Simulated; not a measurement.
# NaC2: a trial structure relaxed, part 2 of 2

Aim: relax NaC2 from this start, B2Ru type (Pmmn, No. 59), and see where it ends.

DFT PBE, scalar-relativistic, plane waves, PAW.

### Step 4. Full relaxation

input.yaml reads:

```yaml
crystal:
  lattice:
    - [2.5417922336, 0.0, 0.0]
    - [0.0, 4.2905463691, 0.0]
    - [0.0, 0.0, 8.1175961084]
  atoms:
    - { symbol: Na, position: [0.0, 0.0, 0.8445877468] }
    - { symbol: Na, position: [0.5, 0.5, 0.1554122532] }
    - { symbol: C, position: [0.0, 0.834396963, 0.5011241374] }
    - { symbol: C, position: [0.0, 0.165603037, 0.5011241374] }
    - { symbol: C, position: [0.5, 0.334396963, 0.4988758626] }
    - { symbol: C, position: [0.5, 0.665603037, 0.4988758626] }
basis:
  ecutwfc: 420
kpoints:
  mp_grid: { grid: [14, 10, 6] }
hamiltonian:
  xc: pbe
scf:
  occupations: { method: gaussian, width: 0.1 }
output:
  forces: true
  stress: true
  eigenvalues: true
relax:
  adjacent_minimum: "off"
  f_tol: 0.01
  max_steps: 80
  cell: { stress_tol: 0.05 }
```

Launch:

```sh
dft run input.yaml --threads 1 --pin off --max-ram 2560MiB --backend cpu --events-out ev --progress --plain --runs-dir out
```

The log of the run:

```text
Warning: RAYON_NUM_THREADS=1 ignored (pool sized by the plan → 1); use --threads N
Engine: dft, aarch64-unknown-linux-gnu
Pseudopotentials: kind: paw
Pseudopotential: Na, paw, valence charge 9, recommended cutoff 420 eV (normal), Na.paw
Pseudopotential: C, paw, valence charge 4, recommended cutoff 420 eV (normal), C.paw
Functional definition: PBE
  parameter kappa = 0.804
  parameter beta = 0.06672455060314922
  exchange = pbe_x(kappa = kappa, mu = beta*pi^2/3)
  correlation = pbe_c(beta = beta)
Crystal: 6 atoms, lattice volume = 88.528 Å³
Basis set: ecut = 420 eV, 1725 PW (Γ), exchange–correlation on 36×60×120 points (8 copies of the dense FFT grid, shifted against one another)
Bands: 23, of which v1, the nominal top of the filled ones, is band 17 counted from 1 (16 counted from 0)
Symmetry: 8 space group operations
Space group: Pmmn (ITA 59), of the structure as read, at distance tolerance 4.5e-5 Å
k-points: 192 of 840
Non-local potential: Na, projectors of the file, l = 0: 3, l = 1: 2, l = 2: 1
Non-local potential: C, projectors of the file, l = 0: 2, l = 1: 2, l = 2: 1
PAW form: soft (Blöchl's): semilocal exchange-correlation on the pseudo side does not see the compensation charge
PAW one-centre angular grid: Na, 110 points (default); XC on 64 Gauss nodes
PAW one-centre angular grid: C, 110 points (default); XC on 64 Gauss nodes
Initial density: superposition of atomic densities (neutral atoms: chi_scale 0, normalization atom), corrected by the library's trained network
Initial wavefunctions: pseudopotential atomic-orbital guess
Functional: x = pbe(κ = 0.804, μ = 0.2195149727645171), c = pbe(β = 0.06672455060314922)
SCF iter   1: F=—  HF=-3975.467867 eV  |F-HF|=—  |Δ(HF+E_count)|=         —  Δρ=3.77e-3  dr2=4.86e-2  ethr=1.77e-3  ⟨swp⟩=5.5  Hψ=20346  notcnv=0  defer=5
preconditioner: auto → LDOS  [metal: Δε(μ)=0.010 eV  Ē_g=10.748 eV  σ=0.100 eV  W_gap=0.06  n_scr=16 (ndim 8)  ℏωp=15.1 eV  f_vac=0.011  D(μ)=2.34/eV (n_scr^D=14)  β→1.0]
SCF iter   2: F=—  HF=-3975.464366 eV  |F-HF|=—  |Δ(HF+E_count)|=   3.50e-3  Δρ=8.58e-4  dr2=7.91e-4  ethr=1.43e-4  ⟨swp⟩=1.0  Hψ=5955  notcnv=0  defer=20
SCF iter   3: F=—  HF=-3975.464489 eV  |F-HF|=—  |Δ(HF+E_count)|=   1.23e-4  Δρ=2.65e-4  dr2=1.37e-4  ethr=2.33e-6  ⟨swp⟩=3.0  Hψ=7201  notcnv=0  defer=20
SCF iter   4: F=—  HF=-3975.464516 eV  |F-HF|=—  |Δ(HF+E_count)|=   2.67e-5  Δρ=7.08e-5  dr2=4.35e-6  ethr=4.01e-7  ⟨swp⟩=2.4  Hψ=6934  notcnv=0  defer=20
SCF iter   5: F=—  HF=-3975.464496 eV  |F-HF|=—  |Δ(HF+E_count)|=   2.00e-5  Δρ=2.66e-5  dr2=6.96e-7  ethr=1.28e-8  ⟨swp⟩=2.0  Hψ=7446  notcnv=0  defer=20
SCF iter   6: F=-3975.464495 eV  HF=-3975.464496 eV  |F-HF|=2.74e-8  |Δ(HF+E_count)|=   7.56e-8  Δρ=7.49e-6  dr2=7.15e-8  ethr=2.94e-10  ⟨swp⟩=7.5  Hψ=20540  notcnv=0
SCF 1 converged in 6 iterations: F = -3975.464495 eV  dr2 = 7.15e-8
relax step   1: F+E_penalty+E_count = -3975.46449548 eV  Δ(F+E_penalty+E_count) = +0.000e0 eV  max|allowed force component| = 4.586e-1 eV/Å  Δτ_max = 0.0000 Å  P = +0.083 GPa  Ω = 88.528 Å³  (6 SCF iters, dr2 threshold 1.00e-7 eV, accepted)
Crystal: 6 atoms, lattice volume = 90.084 Å³
Basis set: ecut = 420 eV, 1753 PW (Γ), exchange–correlation on 36×60×120 points (8 copies of the dense FFT grid, shifted against one another)
Initial density: handed on by an earlier stage of this run
Initial wavefunctions: those handed on with the density
iter 1 solved again at ethr=2.67e-3 eV; its pass at ethr=3.10e-3 eV (dr2=9.07e-1 eV) is discarded
SCF iter   1: F=—  HF=-3975.615065 eV  |F-HF|=—  |Δ(HF+E_count)|=         —  Δρ=1.44e-2  dr2=9.05e-1  ethr=2.67e-3  ⟨swp⟩=1.0  Hψ=27681  notcnv=0
preconditioner: auto → LDOS  [metal: Δε(μ)=0.018 eV  Ē_g=10.836 eV  σ=0.100 eV  W_gap=0.10  n_scr=16 (ndim 8)  ℏωp=14.7 eV  f_vac=0.013  D(μ)=1.32/eV (n_scr^D=6)  β→1.0]
SCF iter   2: F=—  HF=-3975.453269 eV  |F-HF|=—  |Δ(HF+E_count)|=   1.62e-1  Δρ=4.18e-3  dr2=6.08e-2  ethr=2.66e-3  ⟨swp⟩=2.3  Hψ=6467  notcnv=0  defer=22
SCF iter   3: F=—  HF=-3975.451951 eV  |F-HF|=—  |Δ(HF+E_count)|=   1.32e-3  Δρ=1.08e-3  dr2=1.01e-2  ethr=1.79e-4  ⟨swp⟩=2.0  Hψ=6009  notcnv=0  defer=77
SCF iter   4: F=—  HF=-3975.450955 eV  |F-HF|=—  |Δ(HF+E_count)|=   9.96e-4  Δρ=3.97e-4  dr2=1.75e-4  ethr=2.98e-5  ⟨swp⟩=1.2  Hψ=4466  notcnv=0  defer=81
SCF iter   5: F=—  HF=-3975.450992 eV  |F-HF|=—  |Δ(HF+E_count)|=   3.63e-5  Δρ=2.35e-4  dr2=2.93e-4  ethr=5.16e-7  ⟨swp⟩=2.3  Hψ=6226  notcnv=0  defer=86
SCF iter   6: F=—  HF=-3975.450968 eV  |F-HF|=—  |Δ(HF+E_count)|=   2.41e-5  Δρ=1.03e-4  dr2=8.80e-6  ethr=5.16e-7  ⟨swp⟩=1.1  Hψ=4311  notcnv=0  defer=86
SCF iter   7: F=—  HF=-3975.450965 eV  |F-HF|=—  |Δ(HF+E_count)|=   2.43e-6  Δρ=2.21e-5  dr2=1.50e-6  ethr=2.59e-8  ⟨swp⟩=2.1  Hψ=6696  notcnv=0  defer=87
SCF iter   8: F=-3975.450965 eV  HF=-3975.450965 eV  |F-HF|=4.05e-8  |Δ(HF+E_count)|=   1.06e-7  Δρ=5.40e-6  dr2=6.25e-8  ethr=1.76e-9  ⟨swp⟩=7.7  Hψ=16763  notcnv=0
the search or the solves at the SCF's close seem to have found levels that the self-consistency loop had missed (the run counts 2). By its estimate they hold under 1e-12 electrons; where the run keeps them, the occupations were computed again with them
SCF 2 converged in 8 iterations: F = -3975.450965 eV  dr2 = 6.25e-8
relax step   2: F+E_penalty+E_count = -3975.45096498 eV  Δ(F+E_penalty+E_count) = +1.353e-2 eV  max|allowed force component| = 4.075e-1 eV/Å  Δτ_max = 0.1499 Å  P = -0.085 GPa  Ω = 90.084 Å³  energy of the carried Pulay correction = -2.188e-3 eV  (8 SCF iters, dr2 threshold 6.00e-7 eV, rejected (line search))
Crystal: 6 atoms, lattice volume = 88.956 Å³
Basis set: ecut = 420 eV, 1729 PW (Γ), exchange–correlation on 36×60×120 points (8 copies of the dense FFT grid, shifted against one another)
iter 1 solved again at ethr=1.67e-3 eV; its pass at ethr=3.10e-3 eV (dr2=5.67e-1 eV) is discarded
SCF iter   1: F=—  HF=-3975.552357 eV  |F-HF|=—  |Δ(HF+E_count)|=         —  Δρ=1.05e-2  dr2=5.79e-1  ethr=1.67e-3  ⟨swp⟩=1.0  Hψ=26378  notcnv=0
preconditioner: auto → Kerker (q_TF=auto, 2.324 Å⁻¹)  [metal: Δε(μ)=0.001 eV  Ē_g=10.633 eV  σ=0.100 eV  W_gap=0.00  n_scr=16 (ndim 8)  ℏωp=15.0 eV  f_vac=0.008  D(μ)=1.42/eV (n_scr^D=10)]
SCF iter   2: F=—  HF=-3975.502011 eV  |F-HF|=—  |Δ(HF+E_count)|=   5.03e-2  Δρ=5.76e-3  dr2=2.32e-1  ethr=1.67e-3  ⟨swp⟩=1.0  Hψ=4416  notcnv=0
SCF iter   3: F=—  HF=-3975.472796 eV  |F-HF|=—  |Δ(HF+E_count)|=   2.92e-2  Δρ=2.54e-3  dr2=8.98e-3  ethr=6.84e-4  ⟨swp⟩=1.7  Hψ=6048  notcnv=0  defer=55
SCF iter   4: F=—  HF=-3975.472334 eV  |F-HF|=—  |Δ(HF+E_count)|=   4.61e-4  Δρ=1.01e-3  dr2=6.55e-3  ethr=2.64e-5  ⟨swp⟩=2.5  Hψ=6309  notcnv=0  defer=56
SCF iter   5: F=—  HF=-3975.471874 eV  |F-HF|=—  |Δ(HF+E_count)|=   4.60e-4  Δρ=5.06e-4  dr2=2.28e-3  ethr=1.93e-5  ⟨swp⟩=1.0  Hψ=4268  notcnv=0  defer=56
SCF iter   6: F=—  HF=-3975.471656 eV  |F-HF|=—  |Δ(HF+E_count)|=   2.18e-4  Δρ=1.46e-4  dr2=8.75e-5  ethr=6.71e-6  ⟨swp⟩=1.1  Hψ=4298  notcnv=0  defer=56
SCF iter   7: F=—  HF=-3975.471604 eV  |F-HF|=—  |Δ(HF+E_count)|=   5.20e-5  Δρ=3.41e-5  dr2=4.27e-6  ethr=2.57e-7  ⟨swp⟩=2.4  Hψ=6986  notcnv=0  defer=56
SCF iter   8: F=—  HF=-3975.471603 eV  |F-HF|=—  |Δ(HF+E_count)|=   7.27e-7  Δρ=1.09e-5  dr2=5.89e-7  ethr=1.26e-8  ⟨swp⟩=2.1  Hψ=5617  notcnv=0  defer=56
SCF iter   9: F=—  HF=-3975.471602 eV  |F-HF|=—  |Δ(HF+E_count)|=   1.24e-6  Δρ=3.89e-6  dr2=7.84e-8  ethr=1.73e-9  ⟨swp⟩=1.2  Hψ=4326  notcnv=0  defer=56
SCF iter  10: F=—  HF=-3975.471602 eV  |F-HF|=—  |Δ(HF+E_count)|=   3.42e-9  Δρ=8.44e-7  dr2=1.56e-9  ethr=2.31e-10  ⟨swp⟩=1.7  Hψ=4670  notcnv=0  defer=56
SCF iter  11: F=—  HF=-3975.471602 eV  |F-HF|=—  |Δ(HF+E_count)|=  1.51e-10  Δρ=2.64e-7  dr2=1.21e-10  ethr=4.58e-12  ⟨swp⟩=2.0  Hψ=5533  notcnv=0  defer=56
SCF iter  12: F=-3975.471602 eV  HF=-3975.471602 eV  |F-HF|=4.09e-12  |Δ(HF+E_count)|=  1.77e-11  Δρ=7.25e-8  dr2=8.29e-12  ethr=1.00e-12  ⟨swp⟩=7.4  Hψ=16468  notcnv=0
SCF 3 converged in 12 iterations: F = -3975.471602 eV  dr2 = 8.29e-12
relax step   3: F+E_penalty+E_count = -3975.47160193 eV  Δ(F+E_penalty+E_count) = -7.106e-3 eV  max|allowed force component| = 3.364e-1 eV/Å  Δτ_max = 0.0553 Å  P = -0.025 GPa  Ω = 88.956 Å³  energy of the carried Pulay correction = -6.062e-4 eV  (12 SCF iters, accepted)
[... 11 lines left out ...]
relax step   4: F+E_penalty+E_count = -3975.47781063 eV  Δ(F+E_penalty+E_count) = -6.209e-3 eV  max|allowed force component| = 1.209e-1 eV/Å  Δτ_max = 0.0059 Å  P = -0.063 GPa  Ω = 87.864 Å³  energy of the carried Pulay correction = +9.462e-4 eV  (6 SCF iters, dr2 threshold 6.00e-7 eV, accepted)
[... 9 lines left out ...]
relax step   5: F+E_penalty+E_count = -3975.47236744 eV  Δ(F+E_penalty+E_count) = +5.443e-3 eV  max|allowed force component| = 9.150e-2 eV/Å  Δτ_max = 0.0119 Å  P = +0.085 GPa  Ω = 88.029 Å³  energy of the carried Pulay correction = +7.100e-4 eV  (5 SCF iters, dr2 threshold 6.00e-7 eV, rejected (line search))
[... 15 lines left out ...]
relax step   6: F+E_penalty+E_count = -3975.47952082 eV  Δ(F+E_penalty+E_count) = -1.710e-3 eV  max|allowed force component| = 3.298e-3 eV/Å  Δτ_max = 0.0050 Å  P = +0.026 GPa  Ω = 87.593 Å³  energy of the carried Pulay correction = +1.333e-3 eV  (10 SCF iters, accepted)
[... 9 lines left out ...]
relax step   7: F+E_penalty+E_count = -3975.47933037 eV  Δ(F+E_penalty+E_count) = +1.905e-4 eV  max|allowed force component| = 5.633e-3 eV/Å  Δτ_max = 0.0007 Å  P = -0.024 GPa  Ω = 87.740 Å³  energy of the carried Pulay correction = +1.123e-3 eV  (5 SCF iters, dr2 threshold 8.55e-9 eV, accepted)
[... 9 lines left out ...]
relax step   8: F+E_penalty+E_count = -3975.47932911 eV  Δ(F+E_penalty+E_count) = +1.261e-6 eV  max|allowed force component| = 3.729e-3 eV/Å  Δτ_max = 0.0005 Å  P = -0.003 GPa  Ω = 87.743 Å³  energy of the carried Pulay correction = +1.118e-3 eV  (5 SCF iters, dr2 threshold 7.13e-9 eV, accepted)
Basis set: ecut = 420 eV, 1713 PW (Γ), exchange–correlation on 36×60×108 points (8 copies of the dense FFT grid, shifted against one another)
Initial wavefunctions: pseudopotential atomic-orbital guess (no wavefunctions were taken with the density)
iter 1 solved again at ethr=3.58e-8 eV; its pass at ethr=3.10e-3 eV (dr2=1.22e-5 eV) is discarded
SCF iter   1: F=—  HF=-3975.478057 eV  |F-HF|=—  |Δ(HF+E_count)|=         —  Δρ=4.34e-5  dr2=4.10e-7  ethr=3.58e-8  ⟨swp⟩=3.3  Hψ=32749  notcnv=0
preconditioner: auto → LDOS  [metal: Δε(μ)=0.018 eV  Ē_g=10.836 eV  σ=0.100 eV  W_gap=0.10  n_scr=14 (ndim 8)  ℏωp=15.1 eV  f_vac=0.012  D(μ)=2.49/eV (n_scr^D=14)  β→1.0]
SCF iter   2: F=—  HF=-3975.478184 eV  |F-HF|=—  |Δ(HF+E_count)|=   1.28e-4  Δρ=5.56e-6  dr2=2.44e-8  ethr=1.21e-9  ⟨swp⟩=2.0  Hψ=7742  notcnv=0
SCF iter   3: F=—  HF=-3975.478184 eV  |F-HF|=—  |Δ(HF+E_count)|=   1.31e-8  Δρ=1.19e-6  dr2=5.71e-10  ethr=7.18e-11  ⟨swp⟩=2.5  Hψ=7489  notcnv=0
SCF iter   4: F=—  HF=-3975.478184 eV  |F-HF|=—  |Δ(HF+E_count)|=  8.48e-10  Δρ=5.84e-7  dr2=2.32e-10  ethr=1.00e-12  ⟨swp⟩=6.2  Hψ=18875  notcnv=0
SCF iter   5: F=-3975.478184 eV  HF=-3975.478184 eV  |F-HF|=0.00e0  |Δ(HF+E_count)|=  7.28e-11  Δρ=1.05e-7  dr2=1.29e-11  ethr=1.00e-12  ⟨swp⟩=2.9  Hψ=15738  notcnv=0
SCF 9 converged in 5 iterations: F = -3975.478184 eV  dr2 = 1.29e-11
relax step   9: F+E_penalty+E_count = -3975.47818419 eV  Δ(F+E_penalty+E_count) = +1.145e-3 eV  max|allowed force component| = 3.944e-3 eV/Å  Δτ_max = 0.0000 Å  P = -0.022 GPa  Ω = 87.743 Å³  stress off target by 3.30e-2 GPa  SCF on the basis re-selected at this cell (its energy is not comparable with the rows above)  (5 SCF iters)
basis re-selected at this cell: Δ(F+E_penalty+E_count) = +1.145e-3 eV, ΔP = -0.019 GPa vs the last step (what re-selecting the basis moved, of the pressure what is left beyond the Pulay correction that the steps carried, after the strain that the cell walked since its last selection, with what the two solves' SCF thresholds leave and, on support functions, any second-order correction that the steps lacked; it is no measure of the basis error at this ecutwfc). The dense FFT grid was sized anew with the basis: this SCF ran on 18×30×54 points, the steps before it on 18×30×60, so part of this shift can come from that change (see relax.cell in the input reference). This SCF's stress stands 3.30e-2 GPa from its target on what of the cell is left free (relax.cell.stress_tol is 5.00e-2 GPa) and its largest allowed force component is 3.94e-3 eV/Å (relax.f_tol is 1.00e-2 eV/Å): within both
SCF converged after 5 iterations
Free energy (F): -3975.478184 eV
Harris-Foulkes:  -3975.478184 eV  (|F-HF|=0.00e0)
Internal energy: -3975.465745 eV  (E = F + TS)
E sigma→0 (E₀):  -3975.471964 eV
Entropy (-TS):   -0.012439 eV (-2.073 meV/atom)
Fermi energy:    5.714936 eV
--- Per-component energies (eV) ---
  E_band       = -496.468488
  E_kinetic    = 603.987212
  E_local      = -3565.547369  (includes V_loc(G=0)·N_el)
  E_nonlocal   = 338.391109
  E_hartree    = 1285.431499
  E_xc         = -269.702618
  E_vxc        = -337.706394  (∫ρ·V_xc dr)
  E_paw        = -923.311972  (= ΣΔE_a)
  E_vpaw       = -106.455892  (= ΣTr[D̂ρ^β])
  E_aug_tail   = -0.000029  (compensation charges beyond the density's cutoff)
  E_ewald      = -1444.713576
  E_smearing   = -0.012439  (= −TS)
  E_closure    = -0.000000  (closes the sum)
  Σ components = -3975.478184   (vs F -3975.478184, Δ=0.00e0)
--- Forces (eV/Å), atoms counted from 1 ---
  atom   1  Na    -0.00000000    -0.00000000     0.00006381
  atom   2  Na     0.00000000     0.00000000    -0.00006381
  atom   3  C      0.00000000     0.00394434    -0.00181872
  atom   4  C     -0.00000000    -0.00394434    -0.00181872
  atom   5  C      0.00000000     0.00394434     0.00181872
  atom   6  C     -0.00000000    -0.00394434     0.00181872
  max |Σ_I F_I| component: 2.17e-19 eV/Å
--- Stress (GPa, compression-positive) ---
       -0.019285      -0.000000      -0.000000
       -0.000000      -0.032975      -0.000000
       -0.000000      -0.000000      -0.013851
  P = ⅓ Tr σ = -0.0220 GPa (-0.220 kbar)
--- Band table (eV; the first three rows and the last of 192) ---
  k-point 0: bands = ["-48.2272", "-48.2252", "-20.1098", "-20.1059", "-20.0910", "-20.0831", "-19.9671", "-19.9648", "-14.5609", "-9.2627", "-8.3166", "-3.1947", "-2.0095", "1.3818", "1.8073", "2.1341", "2.5088", "5.8334", "6.3302", "8.0818", "10.0325", "10.6069", "10.8941"]
  k-point 1: bands = ["-48.2272", "-48.2252", "-20.1094", "-20.1059", "-20.0910", "-20.0836", "-19.9671", "-19.9648", "-14.5609", "-9.2628", "-8.3166", "-3.1983", "-2.0095", "1.3818", "1.8076", "2.1339", "2.5825", "5.7759", "5.9708", "8.6316", "10.0798", "10.6181", "10.9343"]
  k-point 2: bands = ["-48.2272", "-48.2252", "-20.1086", "-20.1059", "-20.0910", "-20.0844", "-19.9671", "-19.9648", "-14.5608", "-9.2627", "-8.3166", "-3.2054", "-2.0094", "1.3819", "1.8078", "2.1334", "2.7539", "5.2874", "5.8589", "9.6130", "10.1881", "10.6363", "11.0127"]
  k-point 191: bands = ["-48.1583", "-48.1583", "-20.4958", "-20.4958", "-20.0296", "-20.0296", "-20.0214", "-20.0214", "-9.6522", "-9.6522", "-8.3530", "-8.3530", "-1.4521", "-1.4521", "1.8900", "1.8900", "5.6258", "5.6258", "9.9128", "9.9128", "10.4252", "10.4252", "11.7012"]
--- Relaxed structure (8 steps of the walk, 6 accepted, 1 SCFs on fresh bases) ---
  F+E_penalty+E_count = -3975.47818419 eV   max|allowed force component| = 3.944e-3 eV/Å   (the final SCF, on the basis selected at the relaxed cell)
  cell:  # Å, volume = 87.7433 Å³
    - [2.5469654347513835, 6.040756156376794e-34, 1.0654494754073033e-18]
    - [8.34272694928588e-34, 4.2849593148332055, -5.562213366939256e-34]
    - [3.4026732794810385e-18, -1.052355520656633e-33, 8.03977759935832]
  atoms:
    - { symbol: Na, position: [1.2866933368644355e-18, -1.5793474758450704e-20, 0.8373299061790592] }
    - { symbol: Na, position: [0.5, 0.5, 0.16267009382094072] }
    - { symbol: C, position: [2.150417982756726e-19, 0.831864087393668, 0.4999111528806828] }
    - { symbol: C, position: [2.150417982756726e-19, 0.16813591260633198, 0.4999111528806828] }
    - { symbol: C, position: [0.5, 0.331864087393668, 0.5000888471193172] }
    - { symbol: C, position: [0.5, 0.668135912606332, 0.5000888471193172] }
```

Run time: 3.7 min. Hardware: 1 thread of Arm Neoverse V1, shared host; peak memory 0.56 GiB.

The steps of the relaxation:

```
step  E - E(step 1) (eV/cell)  largest force component (eV/Å)  pressure (GPa)  volume (Å³)
   1                   0.0000                          0.4586            0.08        88.53
   2                   0.0135                          0.4075           -0.09        90.08
   3                  -0.0071                          0.3364           -0.02        88.96
   4                  -0.0133                          0.1209           -0.06        87.86
   5                  -0.0079                          0.0915            0.09        88.03
   6                  -0.0150                          0.0033            0.03        87.59
   7                  -0.0148                          0.0056           -0.02        87.74
   8                  -0.0148                          0.0037            0.00        87.74
   9                  -0.0137                          0.0039           -0.02        87.74
```

Step 1 is the start. Step 9 repeats the geometry before it on a plane-wave basis chosen anew for that cell, so its energy need not be comparable with the rows above. Steps 2, 5 were tried and not accepted.

|  | before | after | change |
| --- | --- | --- | --- |
| a (Å) | 2.542 | 2.547 | +0.2 % |
| b (Å) | 4.291 | 4.285 | -0.1 % |
| c (Å) | 8.118 | 8.040 | -1.0 % |
| volume (Å³/atom) | 14.75 | 14.62 | -0.9 % |
| shortest distance (Å) | 1.421 | 1.441 | +1.4 % |
| space group (0.01 Å) | Pmmn | Pmmn | same |

Forces and stress were held to the start's 8 operations: a distortion of lower symmetry was not tested.

### Step 5. Changing settings: ecutrho_ratio 8

input.yaml reads:

```yaml
crystal:
  lattice:
    - [2.5469654348, 0.0, 0.0]
    - [0.0, 4.2849593148, 0.0]
    - [0.0, 0.0, 8.0397775994]
  atoms:
    - { symbol: Na, position: [0.0, 0.0, 0.8373299062] }
    - { symbol: Na, position: [0.5, 0.5, 0.1626700938] }
    - { symbol: C, position: [0.0, 0.8318640874, 0.4999111529] }
    - { symbol: C, position: [0.0, 0.1681359126, 0.4999111529] }
    - { symbol: C, position: [0.5, 0.3318640874, 0.5000888471] }
    - { symbol: C, position: [0.5, 0.6681359126, 0.5000888471] }
basis:
  ecutwfc: 420
  ecutrho_ratio: 8
kpoints:
  mp_grid: { grid: [14, 10, 6] }
hamiltonian:
  xc: pbe
scf:
  occupations: { method: gaussian, width: 0.1 }
output:
  forces: true
  eigenvalues: true
  stress: true
```

Launch:

```sh
dft run input.yaml --threads 1 --pin off --max-ram 2560MiB --backend cpu --events-out ev --progress --plain --runs-dir out
```

The log of the run, cut to the lines that bear on the results:

```text
Warning: RAYON_NUM_THREADS=1 ignored (pool sized by the plan → 1); use --threads N
[...]
[... 4 set-up lines as earlier in the session ...]
[...]
Crystal: 6 atoms, lattice volume = 87.743 Å³
Basis set: ecut = 420 eV, 1713 PW (Γ), exchange–correlation on 50×90×160 points (8 copies of the dense FFT grid, shifted against one another)
Bands: 23, of which v1, the nominal top of the filled ones, is band 17 counted from 1 (16 counted from 0)
[... 1 set-up line as earlier in the session ...]
Space group: Pmmn (ITA 59), of the structure as read, at distance tolerance 4.4e-5 Å
k-points: 192 of 840
[...]
SCF iter   1: F=—  HF=-3975.478834 eV  |F-HF|=—  |Δ(HF+E_count)|=         —  Δρ=3.03e-3  dr2=1.64e-2  ethr=1.77e-3  ⟨swp⟩=5.4  Hψ=20313  notcnv=0  defer=7
[...]
SCF iter   7: F=-3975.478195 eV  HF=-3975.478195 eV  |F-HF|=2.34e-8  |Δ(HF+E_count)|=   9.97e-8  Δρ=5.92e-6  dr2=6.71e-8  ethr=2.94e-10  ⟨swp⟩=9.0  Hψ=20609  notcnv=0
[...]
SCF converged after 7 iterations
Free energy (F): -3975.478195 eV
[...]
E sigma→0 (E₀):  -3975.471976 eV
Entropy (-TS):   -0.012439 eV (-2.073 meV/atom)
Fermi energy:    5.714946 eV
[...]
--- Forces (eV/Å), atoms counted from 1 ---
  atom   1  Na     0.00000000     0.00000000    -0.00013753
  atom   2  Na     0.00000000     0.00000000     0.00013753
  atom   3  C      0.00000000     0.00388434    -0.00178529
  atom   4  C      0.00000000    -0.00388434    -0.00178529
  atom   5  C      0.00000000     0.00388434     0.00178529
  atom   6  C      0.00000000    -0.00388434     0.00178529
[...]
--- Stress (GPa, compression-positive) ---
       -0.019189       0.000000       0.000000
        0.000000      -0.032524       0.000000
        0.000000       0.000000      -0.014366
  P = ⅓ Tr σ = -0.0220 GPa (-0.220 kbar)
--- Band table (eV; the first three rows and the last of 192) ---
[... band rows left out ...]
[...]
```

Wall time 19 s (1 thread of Arm Neoverse V1, shared host); peak memory 0.58 GiB.

| run | ending | energy change | pressure (GPa) | gap (eV) | force (eV/Å) | cycles | time |
| --- | --- | --- | --- | --- | --- | --- | --- |
| step 4 | converged | 0 | 0.0 | 0.00 | 0.00 | - | 3.7 min |
| variant | converged | 0.0 meV/atom | 0.0 | 0.00 | 0.00 | 7 | 19 s |

Changing the numerical grids leaves the energy as it was (0.0 meV/atom).

### Step 6. Results

What follows sums up all 2 parts. Changes of volume or cell count from the first structure of part 1.

Formation energies count from the elements, computed with the same settings in runs not shown here.

```
                          quantity                                                                      value
                              cell  a = 2.547 Å, b = 4.285 Å, c = 8.040 Å, α = 90.00°, β = 90.00°, γ = 90.00°
                       space group                                                              Pmmn (No. 59)
                            volume                                                              14.62 Å³/atom
                   gap on the mesh                                                               none (metal)
formation energy from the elements                                                             +0.189 eV/atom
```

The space group stayed Pmmn, and from the first guess the volume went from 12.47 to 14.62 Å³/atom. The formation energy of +0.19 eV/atom is positive, so the elements lie lower than this structure; another structure of the compound can lie lower.
